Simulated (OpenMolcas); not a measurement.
**Br: a chain of runs**

Wanted: a series of 9 runs (ROHF/cc-pVTZ, CASSCF(7,4)/cc-pVTZ, CASPT2(7,4)/cc-pVTZ, CASPT2[IPEA 0](7,4)/cc-pVTZ, SC-NEVPT2(7,4)/cc-pVTZ, PC-NEVPT2(7,4)/cc-pVTZ, MC-PDFT[tPBE](7,4)/cc-pVTZ, MC-PDFT[ftPBE](7,4)/cc-pVTZ, and more) of Br. 

The calculation is run with OpenMolcas 26.06.

34 further runs of the same task are left out: 1 that didn't finish, 33 set aside as unsound or not needed.

## (1) A single-point energy at ROHF/cc-pVTZ (run 1)

The input, step1.input:

```
&gateway
baslib = $CurrDir
coord
1
angstrom
Br       0.000000       0.000000       0.000000
basis = cc-pVTZ
group = NoSym
&seward
&scf
uhf
spin = 2
prorbitals = 1 1
&rasscf
fileorb = $Project.UnaOrb
spin = 2
nactel = 1 0 0
inactive = 17
ras2 = 1
outorbitals = Canonical
orblisting = Few
```

The basis set cc-pVTZ is read from a file made from the Basis Set Exchange's data (not shown).

Launch:

```console
$ export MOLCAS_MEM=1860
$ pymolcas step1.input > step1.log
```

Output:

```text
--- Start Module: gateway ---
[...]
--- Stop Module: gateway /rc=_RC_ALL_IS_WELL_ ---
[...]
      Basis functions           43
[...]
--- Start Module: scf ---
[...]
       Convergence after   9 Iterations
[...]
::    Total SCF energy                              -2572.4450854359
[...]
      Total spin, S                                     0.5043406747
[...]
--- Stop Module: scf /rc=_RC_ALL_IS_WELL_ ---
--- Start Module: rasscf ---
[...]
      Number of active orbitals                  1
[...]
      Spin quantum number                      0.5
[...]
      Active orbitals                            1
[...]
      Number of CSFs                             1
[...]
      Number of root(s) required                 1
[...]
      Convergence after  7 iterations
[...]
      printout of CI-coefficients larger than  0.05 for root  1
      energy=   -2572.440214
      conf/sym  1     Coeff  Weight
             1  u   1.00000 1.00000
      Natural orbitals and occupation numbers for root  1
      sym 1:   1.000000
      ************************************************************************************************************************
      *                                                    Final results                                                     *
[...]
::    RASSCF root number  1 Total energy:  -2572.44021423
[...]
      Total electronic charge=   35.000000
      Total            charge=   -0.000000
[...]
      Dipole Moment (debye):
      Origin of the operator (angstrom)=    0.0000    0.0000    0.0000
                   X= -2.8614E-12               Y=  4.7878E-11               Z=  1.4372E-11           Total=  5.0071E-11
      Quadrupole Moment (debye*angstrom):
[...]
--- Stop Module: rasscf /rc=_RC_ALL_IS_WELL_ ---
[...]
```

Wall time 1.6 s (1 thread of Intel Xeon 6975P-C (Granite Rapids), shared host); peak memory 0.38 GiB.

## (2) The Br atom: the energy at CASSCF(7,4)/cc-pVTZ (run 2)

The input, step2.input:

```
>>> EXPORT MOLCAS_PRINT=2

&GATEWAY
  BasLib = $CurrDir
  Coord
  1
  angstrom
  Br       0.000000       0.000000       0.000000
  Basis = cc-pVTZ
  Group = NoSym

&SEWARD

&RASSCF
  FileOrb = $CurrDir/step1.RasOrb
  Spin = 2
  Nactel = 7 0 0
  Inactive = 14
  Ras2 = 4
  OrbListing = Few
  OrbAppear = Compact
```

The basis set cc-pVTZ is read from a file made from the Basis Set Exchange's data (not shown).

Run the same way, it converges to -2572.44021 Eh (log not shown).

## (3) The Br atom: the energy at CASPT2(7,4)/cc-pVTZ (run 3)

The input, step3.input:

```
* Br CASPT2
>>> EXPORT MOLCAS_PRINT=2

&GATEWAY
 BasLib=$CurrDir
 Coord
 1
 angstrom
 Br       0.000000       0.000000       0.000000
 Basis=cc-pVTZ
 Group=NoSym

&SEWARD

&RASSCF
 FileOrb=$CurrDir/step2.RasOrb
 Spin=2
 Nactel=7 0 0
 Inactive=14
 Ras2=4
 OrbListing=Few
 OrbAppear=Compact

&CASPT2
 IPEA=0.25
 Imaginary=0.1
 Frozen=9
```

The basis set cc-pVTZ is read from a file made from the Basis Set Exchange's data (not shown).

Run the same way, it converges to -2572.64094 Eh (log not shown).

Runs 4 to 8 aren't shown in full; the table further down has their settings and results.

## (4) The Br atom: the energy at MRCI(7,4)/cc-pVTZ (run 9)

The input, step9.input:

```
* Br MRCI

&gateway
 baslib=$CurrDir
 coord
 1
 angstrom
 Br       0.000000       0.000000       0.000000
 basis=cc-pVTZ
 group=NoSym

&seward

&rasscf
 fileorb=$CurrDir/step2.RasOrb
 spin=2
 nactel=7 0 0
 inactive=14
 ras2=4
 orblisting=Few
 orbappear=Compact

&motra
 lumorb
 frozen=9

&guga
 electrons=17
 spin=2
 inactive=5
 active=4
 ciall=1

&mrci
 sdci
```

The basis set cc-pVTZ is read from a file made from the Basis Set Exchange's data (not shown).

Run the same way, it converges to -2572.64599 Eh (log not shown).

## (5) Overview of the runs

| run | level | active rule | inactive | energy (Eh) | dipole moment (D) of the reference | wall time |
| --- | --- | --- | --- | --- | --- | --- |
| 1 | ROHF/cc-pVTZ | – | – | -2572.440214 | 0.00 | 1.6 s |
| 2 | CASSCF(7,4)/cc-pVTZ | full valence | 14 | -2572.440214 | 0.00 | 1.2 s |
| 3 | CASPT2(7,4)/cc-pVTZ | full valence | 14 | -2572.640936 | 0.00 | 1.3 s |
| 4 | CASPT2[IPEA 0](7,4)/cc-pVTZ | full valence | 14 | -2572.645434 | 0.00 | 1.3 s |
| 5 | SC-NEVPT2(7,4)/cc-pVTZ | full valence | 14 | -2572.624535 | 0.00 | 1.3 s |
| 6 | PC-NEVPT2(7,4)/cc-pVTZ | full valence | 14 | -2572.625199 | 0.00 | 1.4 s |
| 7 | MC-PDFT[tPBE](7,4)/cc-pVTZ | full valence | 14 | -2573.751598 | 0.00 | 1.4 s |
| 8 | MC-PDFT[ftPBE](7,4)/cc-pVTZ | full valence | 14 | -2574.059017 | 0.00 | 1.4 s |
| 9 | MRCI(7,4)/cc-pVTZ | full valence | 14 | -2572.645989 | 0.00 | 1.9 s |

## (6) Outcome

| quantity | value |
| --- | --- |
| Br atom, run 9: total energy | -2572.64599 Eh |
| Br atom, run 9: dipole moment (CASSCF density) | 0.00 D |

**Reading.** Below the ROHF energy at the same shape and in the same basis (cc-pVTZ): CASSCF(7,4) +0.0 mEh; CASPT2(7,4) -200.7 mEh; CASPT2[IPEA 0](7,4) -205.2 mEh; SC-NEVPT2(7,4) -184.3 mEh; PC-NEVPT2(7,4) -185.0 mEh; MRCI(7,4) -205.8 mEh. Active-space methods hold only the correlation inside their space unless a perturbation or CI step follows. All runs together took 13 s, the longest 1.9 s.
